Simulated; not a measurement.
# RaBr2 (CdCl2 type): response to moved atoms and strain, part 2 of 2

Aim: move atoms of RaBr2 (CdCl2 type) or strain its cell, and read the forces, the stress and the rise in energy. The start comes from a prototype table, not from a measured structure.

DFT PBE, scalar-relativistic, plane waves, PAW.

### Step 5. Strain e5 = +0.02, atoms carried along

Contents of input.yaml:

```yaml
crystal:
  lattice:
    - [2.6552866141, 1.4820972716, 8.8475544857]
    - [-2.4788489379, 1.4820972716, 8.7962131301]
    - [0.0882188381, -2.964194543, 8.8218838079]
  atoms:
    - { symbol: Ra, position: [0.0, 0.0, 0.0] }
    - { symbol: Br, position: [0.275322842, 0.275322842, 0.275322842] }
    - { symbol: Br, position: [0.724677158, 0.724677158, 0.724677158] }
basis:
  ecutwfc: 600
  ecutrho_ratio: 5
kpoints:
  mp_grid: { grid: [6, 6, 6] }
hamiltonian:
  xc: pbe
scf:
  occupations: { method: gaussian, width: 0.05 }
output:
  forces: true
  stress: true
  eigenvalues: true
```

The run is started by

```console
$ dft run input.yaml --threads 2 --pin off --max-ram 3072MiB --backend cpu --events-out ev --progress --plain --runs-dir out
```

Log, cut to the lines that bear on the results:

```text
Warning: RAYON_NUM_THREADS=2 ignored (pool sized by the plan → 2); use --threads N
[...]
Pseudopotentials: kind: paw
Pseudopotential: Ra, paw, valence charge 20, recommended cutoff 540 eV (normal), Ra.paw
Pseudopotential: Br, paw, valence charge 7, recommended cutoff 420 eV (normal), Br.paw
Functional definition: PBE
[...]
Crystal: 3 atoms, lattice volume = 201.365 Å³
Basis set: ecut = 600 eV, 6727 PW (Γ), FFT grids on a1−a3, a2−a3, a2, exchange–correlation on 96×96×180 points (8 copies of the dense FFT grid, shifted against one another)
Bands: 21, of which v1, the nominal top of the filled ones, is band 17 counted from 1 (16 counted from 0)
Symmetry: 2 space group operations
Space group: P-1 (ITA 2), of the structure as read, at distance tolerance 5.9e-5 Å
k-points: 112 of 216
[...]
SCF iter   1: F=—  HF=-20933.534664 eV  |F-HF|=—  |Δ(HF+E_count)|=         —  Δρ=3.38e-2  dr2=7.18e0  ethr=3.10e-3  ⟨swp⟩=12.9  Hψ=19023  notcnv=0
[...]
SCF iter   8: F=-20930.901460 eV  HF=-20930.901460 eV  |F-HF|=2.10e-8  |Δ(HF+E_count)|=   1.33e-7  Δρ=2.08e-6  dr2=1.68e-8  ethr=2.94e-10  ⟨swp⟩=11.8  Hψ=17961  notcnv=0
[...]
SCF converged after 8 iterations
Free energy (F): -20930.901460 eV
[...]
E sigma→0 (E₀):  -20930.901460 eV
Fermi energy:    1.495665 eV
[...]
--- Forces (eV/Å), atoms counted from 1 ---
  atom   1  Ra     0.00000000     0.00000000     0.00000000
  atom   2  Br     0.06510308    -0.00158670    -0.00465061
  atom   3  Br    -0.06510308     0.00158670     0.00465061
[...]
--- Stress (GPa, compression-positive) ---
        0.004721      -0.095019      -0.159692
       -0.095019      -0.001732       0.002929
       -0.159692       0.002929      -0.021315
  P = ⅓ Tr σ = -0.0061 GPa (-0.061 kbar)
--- Band table (eV; the first three rows and the last of 112) ---
  k-point 0: bands = ["-62.1778", "-62.1704", "-62.1682", "-62.1496", "-62.1491", "-28.1353", "-13.0734", "-13.0652", "-9.8435", "-9.8379", "-9.7259", "-1.6915", "-1.6569", "-1.6405", "-0.8811", "-0.8761", "-0.8152", "3.7427", "5.2656", "5.3116", "6.1240"]
[...]
```

It took 8.8 s on 2 threads of AMD EPYC 9R45 (Zen 5), shared host; peak memory 1.4 GiB.

Result: volume 67.122 Å³/atom, pressure -0.01 GPa, mesh gap 4.49 eV.

Forces on the atoms, as numbers:

| atom | x (eV/Å) | y (eV/Å) | z (eV/Å) |
| --- | --- | --- | --- |
| Br2 | 0.065 | -0.002 | -0.005 |
| Br3 | -0.065 | 0.002 | 0.005 |

### Step 6. All atoms moved at random (σ = 0.1 Å), cell strained at random (1 %)

Contents of input.yaml:

```yaml
crystal:
  lattice:
    - [2.6035887384, 1.5330900937, 8.724611539]
    - [-2.6111081579, 1.5482656572, 8.7242500741]
    - [0.0093827138, -2.9565216301, 8.7034583801]
  atoms:
    - { symbol: Ra, position: [-0.0029429362, 0.0133561374, -0.0140942924] }
    - { symbol: Br, position: [0.2746822649, 0.2609883542, 0.2848643609] }
    - { symbol: Br, position: [0.7282606713, 0.7256555083, 0.7292299315] }
basis:
  ecutwfc: 600
  ecutrho_ratio: 5
kpoints:
  mp_grid: { grid: [6, 6, 6] }
hamiltonian:
  xc: pbe
scf:
  occupations: { method: gaussian, width: 0.05 }
output:
  forces: true
  stress: true
  eigenvalues: true
```

The run is started by

```console
$ dft run input.yaml --threads 2 --pin off --max-ram 3072MiB --backend cpu --events-out ev --progress --plain --runs-dir out
```

Log, cut to the lines that bear on the results:

```text
Warning: RAYON_NUM_THREADS=2 ignored (pool sized by the plan → 2); use --threads N
[...]
[... 4 set-up lines as earlier in the session ...]
[...]
Crystal: 3 atoms, lattice volume = 204.431 Å³
Basis set: ecut = 600 eV, 6855 PW (Γ), FFT grids on a1−a3, a2−a3, a3, exchange–correlation on 96×96×180 points (8 copies of the dense FFT grid, shifted against one another)
Bands: 21, of which v1, the nominal top of the filled ones, is band 17 counted from 1 (16 counted from 0)
[... 2 set-up lines as earlier in the session ...]
k-points: 112 of 216 (time reversal used)
[...]
SCF iter   1: F=—  HF=-20933.429761 eV  |F-HF|=—  |Δ(HF+E_count)|=         —  Δρ=3.34e-2  dr2=7.10e0  ethr=3.10e-3  ⟨swp⟩=13.5  Hψ=19401  notcnv=0
[...]
SCF iter   8: F=-20930.863730 eV  HF=-20930.863731 eV  |F-HF|=4.54e-8  |Δ(HF+E_count)|=   3.53e-7  Δρ=3.76e-6  dr2=5.00e-8  ethr=2.94e-10  ⟨swp⟩=9.5  Hψ=19225  notcnv=0
[...]
SCF converged after 8 iterations
Free energy (F): -20930.863730 eV
[...]
E sigma→0 (E₀):  -20930.863730 eV
Fermi energy:    1.393788 eV
[...]
--- Forces (eV/Å), atoms counted from 1 ---
  atom   1  Ra     0.10713466    -0.20129563     0.17214828
  atom   2  Br    -0.07701478     0.18962067     0.06504180
  atom   3  Br    -0.03007436     0.01160733    -0.23709327
[...]
--- Stress (GPa, compression-positive) ---
       -0.794547       0.072745       0.054135
        0.072745      -0.482446      -0.215283
        0.054135      -0.215283      -0.422681
  P = ⅓ Tr σ = -0.5666 GPa (-5.666 kbar)
--- Band table (eV; the first three rows and the last of 112) ---
  k-point 0: bands = ["-62.4245", "-62.4178", "-62.4148", "-62.3983", "-62.3971", "-28.3632", "-13.1586", "-12.9832", "-10.0432", "-10.0353", "-9.9510", "-1.6848", "-1.6285", "-1.6063", "-0.9326", "-0.9141", "-0.8344", "3.5798", "5.1601", "5.1998", "5.8917"]
[...]
```

It took 14 s on 2 threads of AMD EPYC 9R45 (Zen 5), shared host; peak memory 1.4 GiB.

Read off: volume 68.144 Å³/atom, pressure -0.57 GPa, mesh gap 4.37 eV.

Forces on the atoms, as numbers:

| atom | x (eV/Å) | y (eV/Å) | z (eV/Å) |
| --- | --- | --- | --- |
| Ra1 | 0.107 | -0.201 | 0.172 |
| Br2 | -0.077 | 0.190 | 0.065 |
| Br3 | -0.030 | 0.012 | -0.237 |

### Step 7. All atoms moved at random (σ = 0.03 Å), cell strained at random (1 %)

Contents of input.yaml:

```yaml
crystal:
  lattice:
    - [2.4927446591, 1.3759404956, 8.8889780792]
    - [-2.6231758313, 1.3222712689, 8.9359486223]
    - [-0.1116944998, -2.9943578327, 8.9622165883]
  atoms:
    - { symbol: Ra, position: [-0.0040210598, -0.0035238566, 0.0069223813] }
    - { symbol: Br, position: [0.2750098824, 0.2783261771, 0.2741634515] }
    - { symbol: Br, position: [0.7290111774, 0.7251976795, 0.7189141672] }
basis:
  ecutwfc: 600
  ecutrho_ratio: 5
kpoints:
  mp_grid: { grid: [6, 6, 6] }
hamiltonian:
  xc: pbe
scf:
  occupations: { method: gaussian, width: 0.05 }
output:
  forces: true
  stress: true
  eigenvalues: true
```

The run is started by

```console
$ dft run input.yaml --threads 2 --pin off --max-ram 3072MiB --backend cpu --events-out ev --progress --plain --runs-dir out
```

Log, cut to the lines that bear on the results:

```text
Warning: RAYON_NUM_THREADS=2 ignored (pool sized by the plan → 2); use --threads N
[...]
[... 4 set-up lines as earlier in the session ...]
[...]
Crystal: 3 atoms, lattice volume = 198.347 Å³
Basis set: ecut = 600 eV, 6613 PW (Γ), FFT grids on a1−a3, a2−a3, a1, exchange–correlation on 96×90×180 points (8 copies of the dense FFT grid, shifted against one another)
Bands: 21, of which v1, the nominal top of the filled ones, is band 17 counted from 1 (16 counted from 0)
[... 1 set-up line as earlier in the session ...]
Space group: P1 (ITA 1), of the structure as read, at distance tolerance 5.8e-5 Å
k-points: 112 of 216 (time reversal used)
[...]
SCF iter   1: F=—  HF=-20933.626674 eV  |F-HF|=—  |Δ(HF+E_count)|=         —  Δρ=3.45e-2  dr2=7.55e0  ethr=3.10e-3  ⟨swp⟩=13.3  Hψ=19361  notcnv=0
[...]
SCF iter   8: F=-20930.889094 eV  HF=-20930.889095 eV  |F-HF|=5.34e-8  |Δ(HF+E_count)|=   2.49e-7  Δρ=2.98e-6  dr2=3.24e-8  ethr=2.94e-10  ⟨swp⟩=12.1  Hψ=18311  notcnv=0
[...]
SCF converged after 8 iterations
Free energy (F): -20930.889094 eV
[...]
E sigma→0 (E₀):  -20930.889094 eV
Fermi energy:    1.583064 eV
[...]
--- Forces (eV/Å), atoms counted from 1 ---
  atom   1  Ra     0.00393084     0.13761739     0.02374003
  atom   2  Br     0.00280717    -0.08180274    -0.10228795
  atom   3  Br    -0.00672543    -0.05566248     0.07859549
[...]
--- Stress (GPa, compression-positive) ---
        0.421310      -0.130090      -0.013387
       -0.130090       0.595439       0.026922
       -0.013387       0.026922       0.198638
  P = ⅓ Tr σ = 0.4051 GPa (4.051 kbar)
--- Band table (eV; the first three rows and the last of 112) ---
  k-point 0: bands = ["-62.0009", "-61.9941", "-61.9914", "-61.9743", "-61.9734", "-27.9747", "-13.0689", "-13.0361", "-9.7017", "-9.6958", "-9.5526", "-1.6895", "-1.6410", "-1.5995", "-0.8526", "-0.8109", "-0.7798", "3.8701", "5.2807", "5.4877", "6.2133"]
[...]
```

Run time: 13 s. Hardware: 2 threads of AMD EPYC 9R45 (Zen 5), shared host; peak memory 1.3 GiB.

Result: volume 66.116 Å³/atom, pressure 0.41 GPa, mesh gap 4.57 eV.

Forces on the atoms, as numbers:

| atom | x (eV/Å) | y (eV/Å) | z (eV/Å) |
| --- | --- | --- | --- |
| Ra1 | 0.004 | 0.138 | 0.024 |
| Br2 | 0.003 | -0.082 | -0.102 |
| Br3 | -0.007 | -0.056 | 0.079 |

### Step 8. Results

The summary covers parts 1 to 2.

| change | change of free energy (meV/atom) | largest force (eV/Å) | largest change of stress (GPa) |
| --- | --- | --- | --- |
| atom 3 (Br) moved 0.05 Å along x | 0.71 | 0.086 | 0.13 |
| atom 1 (Ra) moved 0.2 Å along x | 17.82 | 0.548 | 0.30 |
| strain e5 = -0.02, atoms carried along | 0.67 | 0.065 | 0.16 |
| strain e5 = +0.02, atoms carried along | 0.67 | 0.065 | 0.16 |
| all atoms moved at random (σ = 0.1 Å), cell strained at random (1 %) | 13.25 | 0.286 | 0.79 |
| all atoms moved at random (σ = 0.03 Å), cell strained at random (1 %) | 4.79 | 0.140 | 0.60 |

Moving atom 3 by 0.05 Å meets a restoring force of 0.086 eV/Å along the move, a force constant of about 1.7 eV/Å². Moving atom 1 by 0.20 Å meets a restoring force of 0.548 eV/Å along the move, a force constant of about 2.7 eV/Å². The strain e5 = -0.02 changes that stress component by +0.16 GPa (compression positive), a ratio of 8 GPa; that is a secant over a finite strain with the atoms carried along, not the elastic constant. The strain e5 = +0.02 changes that stress component by -0.16 GPa (compression positive), a ratio of 8 GPa; that is a secant over a finite strain with the atoms carried along, not the elastic constant. No change lowers the energy by more than 0.5 meV/atom; other distortions weren't tried. Spin–orbit coupling is left out, though the cell holds Ra; in elements this heavy it can shift levels and gaps by tenths of an eV. No dispersion term is included, so distances between weakly bound layers or units are the least certain numbers.

The gaps are Kohn-Sham values of a semilocal functional, not quasiparticle or optical gaps. Such gaps usually fall short of the measured ones.
